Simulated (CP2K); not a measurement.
# InH3 (SMILES [InH3]) at PM3

What is the energy change on altering one bond length of InH3 at PM3? 

The calculation is run with CP2K 2026.2.

1 further run of the same task is left out (set aside as unsound or not needed). Runs told in other sessions of the task aren't counted.

### Step 1. Starting point

InH3 has 4 atoms, charge 0, and is taken as a singlet. SMILES: `[InH3]`. Geometry: relaxed at PBE0-D4/def2-TZVP.

Bond lengths: In1–H2 1.724 Å, In1–H3 1.724 Å, In1–H4 1.724 Å. Angles: H2–In1–H3 120.0°, H2–In1–H4 120.0°, H3–In1–H4 120.0°.

### Step 2. The energy at PM3

qs.inp reads:

```
&GLOBAL
  PROJECT_NAME qs
  RUN_TYPE ENERGY
  PRINT_LEVEL MEDIUM
&END GLOBAL

&FORCE_EVAL
  METHOD QS
  &DFT
    &QS
      METHOD PM3
      EPS_DEFAULT 1.0E-10
      &SE
        &COULOMB
          CUTOFF [angstrom] 50
          RC_RANGE [angstrom] 0
        &END COULOMB
        &EXCHANGE
          CUTOFF [angstrom] 50
          RC_RANGE [angstrom] 0
        &END EXCHANGE
      &END SE
    &END QS
    ! cluster boundary conditions
    &POISSON
      PERIODIC NONE
      POISSON_SOLVER ANALYTIC
    &END POISSON
    &SCF
      SCF_GUESS ATOMIC
      EPS_SCF 1.0E-06
      MAX_SCF 100
      ADDED_MOS 4
      &DIAGONALIZATION
        ALGORITHM STANDARD
      &END DIAGONALIZATION
      &MIXING
        METHOD DIRECT_P_MIXING
        ALPHA 0.4
      &END MIXING
    &END SCF
    &PRINT
      &MOMENTS
        PERIODIC F
        REFERENCE COM
        MAX_MOMENT 1
      &END MOMENTS
      &MO ON
        ENERGIES T
        OCCUPATION_NUMBERS T
        NDIGITS 6
        &EACH
          QS_SCF 0
        &END EACH
        ADD_LAST NUMERIC
      &END MO
      &HIRSHFELD OFF
      &END HIRSHFELD
    &END PRINT
  &END DFT
  &SUBSYS
    ! box in angstrom
    &CELL
      ABC 9.8 11 10
      PERIODIC NONE
    &END CELL
    &COORD
      In     5.100800     5.453900     5.316500
      H      5.502400     6.985000     5.999800
      H      3.991300     5.361700     4.000200
      H      5.808700     4.015000     5.949600
    &END COORD
  &END SUBSYS
&END FORCE_EVAL
```

The run is started by

```console
$ OMP_NUM_THREADS=1 cp2k.psmp -i qs.inp -o qs.out
```

Output:

```text
CP2K| version string:                                       CP2K version 2026.2
[...]
 GLOBAL| Method name                                                        CP2K
[...]
 GLOBAL| Run type                                                         ENERGY
[...]
                             - Atoms:                                          4
[...]
                             - Spherical basis functions:                      7
[...]
 Number of electrons:                                                          6
[...]
     1 P_Mix/Diag. 0.40E+00    0.0     0.71787589        -2.4373154885 -2.44E+00
[...]
    11 DIIS/Diag.  0.20E-06    0.0     0.00000074        -3.6228210531 -1.97E-07
  *** SCF run converged in    11 steps ***
  Core-core repulsion energy [eV]:                             72.43541667424613
  Core Hamiltonian energy [eV]:                              -123.91681062931083
  Two-electron integral energy [eV]:                          -94.20116072980132
  Electronic energy [eV]:                                    -171.01739099421147
  Total energy [eV]:                                          -98.58197431996535
  Atomic reference energy [eV]:                               100.48819698683005
  Heat of formation [kcal/mol]:                                43.95854247031046
[...]
 SE_DIPOLE| Moment [Debye]         -0.00006891      -0.00002611      -0.00000681
 SE_DIPOLE| Derivative [a.u.]       0.00000000       0.00000000       0.00000000
 ENERGY| Total FORCE_EVAL ( QS ) energy [hartree]             -3.622821053116454
[...]
```

Wall time 0.22 s (1 thread of Arm Neoverse V2, shared host).

### Step 3. The distorted shape at the same level

molecule.inp reads:

```
&GLOBAL
  PROJECT_NAME molecule
  RUN_TYPE ENERGY
  PRINT_LEVEL MEDIUM
&END

&FORCE_EVAL
  METHOD QUICKSTEP
  &DFT
    # Quickstep
    &QS
      METHOD PM3
      EPS_DEFAULT 1.0E-10
      &SE
        &COULOMB
          CUTOFF [angstrom] 50
          RC_RANGE [angstrom] 0
        &END
        &EXCHANGE
          CUTOFF [angstrom] 50
          RC_RANGE [angstrom] 0
        &END
      &END
    &END
    &POISSON
      PERIODIC NONE
      POISSON_SOLVER ANALYTIC
    &END
    &SCF
      SCF_GUESS ATOMIC
      EPS_SCF 1.0E-06
      MAX_SCF 100
      ADDED_MOS 4
      &DIAGONALIZATION
        ALGORITHM STANDARD
      &END
      &MIXING
        METHOD DIRECT_P_MIXING
        ALPHA 0.4
      &END
    &END
    &PRINT
      &MOMENTS
        PERIODIC F
        REFERENCE COM
        MAX_MOMENT 1
      &END
      &MO ON
        ENERGIES T
        OCCUPATION_NUMBERS T
        NDIGITS 6
        &EACH
          QS_SCF 0
        &END
        ADD_LAST NUMERIC
      &END
      &HIRSHFELD OFF
      &END
    &END
  &END
  &SUBSYS
    &CELL
      ABC 10.4 12.1 10.5
      PERIODIC NONE
    &END
    &COORD
      In     5.117640     6.579459     5.338360
      H      5.519240     8.110559     6.021660
      H      4.008140     6.487259     4.022061
      H      6.391860     3.989441     6.477940
    &END
  &END
&END
```

The run is started by

```console
$ OMP_NUM_THREADS=1 cp2k.psmp -i molecule.inp -o molecule.out
```

Output:

```text
CP2K| version string:                                       CP2K version 2026.2
[...]
 GLOBAL| Method name                                                        CP2K
[...]
 GLOBAL| Run type                                                         ENERGY
[...]
 GENERATE| WARNING:: No connections detected for Hydrogen - Atom Nr:         4 !
 GENERATE|  Preliminary Number of Bonds generated:                             0
 GENERATE|  Achieved consistency in connectivity generation.
[...]
                             - Atoms:                                          4
[...]
                             - Spherical basis functions:                      7
[...]
 Number of electrons:                                                          6
[...]
     1 P_Mix/Diag. 0.40E+00    0.0     0.71680429        -2.4756827973 -2.48E+00
[...]
    12 DIIS/Diag.  0.15E-06    0.0     0.00000032        -3.4833119039 -4.07E-12
  *** SCF run converged in    12 steps ***
  Core-core repulsion energy [eV]:                             62.79749423013386
  Core Hamiltonian energy [eV]:                              -121.36737294464876
  Two-electron integral energy [eV]:                          -72.43171718760561
  Electronic energy [eV]:                                    -157.58323153845157
  Total energy [eV]:                                          -94.78573730831772
  Atomic reference energy [eV]:                               100.48819698683005
  Heat of formation [kcal/mol]:                               131.50185459467650
[...]
 SE_DIPOLE| Moment [Debye]         -0.07778783       0.15800262      -0.06953176
 SE_DIPOLE| Derivative [a.u.]       0.00000000       0.00000000       0.00000000
 ENERGY| Total FORCE_EVAL ( QS ) energy [hartree]             -3.483311903869971
[...]
```

Wall time 0.22 s (1 thread of Arm Neoverse V2, shared host).

### Step 4. Outcome

At PM3:

| quantity | value |
| --- | --- |
| first shape: total energy | -3.62282 Eh |
| first shape: dipole moment | 0.00 D |
| first shape: HOMO energy | -12.16 eV |
| first shape: LUMO energy | -3.35 eV |
| first shape: HOMO–LUMO gap | 8.81 eV |
| first shape: heat of formation | 44.0 kcal/mol |
| distorted shape: total energy | -3.48331 Eh |
| distorted shape: dipole moment | 0.19 D |
| distorted shape: HOMO energy | -9.34 eV |
| distorted shape: LUMO energy | -3.01 eV |
| distorted shape: HOMO–LUMO gap | 6.33 eV |
| distorted shape: heat of formation | 131.5 kcal/mol |
| energy change with the In1–H4 bond stretched from 1.724 to 3.103 Å | 3.796 eV |

**Reading.** One bond (distorted shape) is far stretched, which a spin-restricted single reference describes badly. With the In1–H4 bond stretched from 1.724 to 3.103 Å the energy rises by 3.80 eV (366 kJ/mol). The first shape isn't relaxed at this level, so the change isn't measured from a minimum. A restricted reference can't describe the breaking bond well at this length.
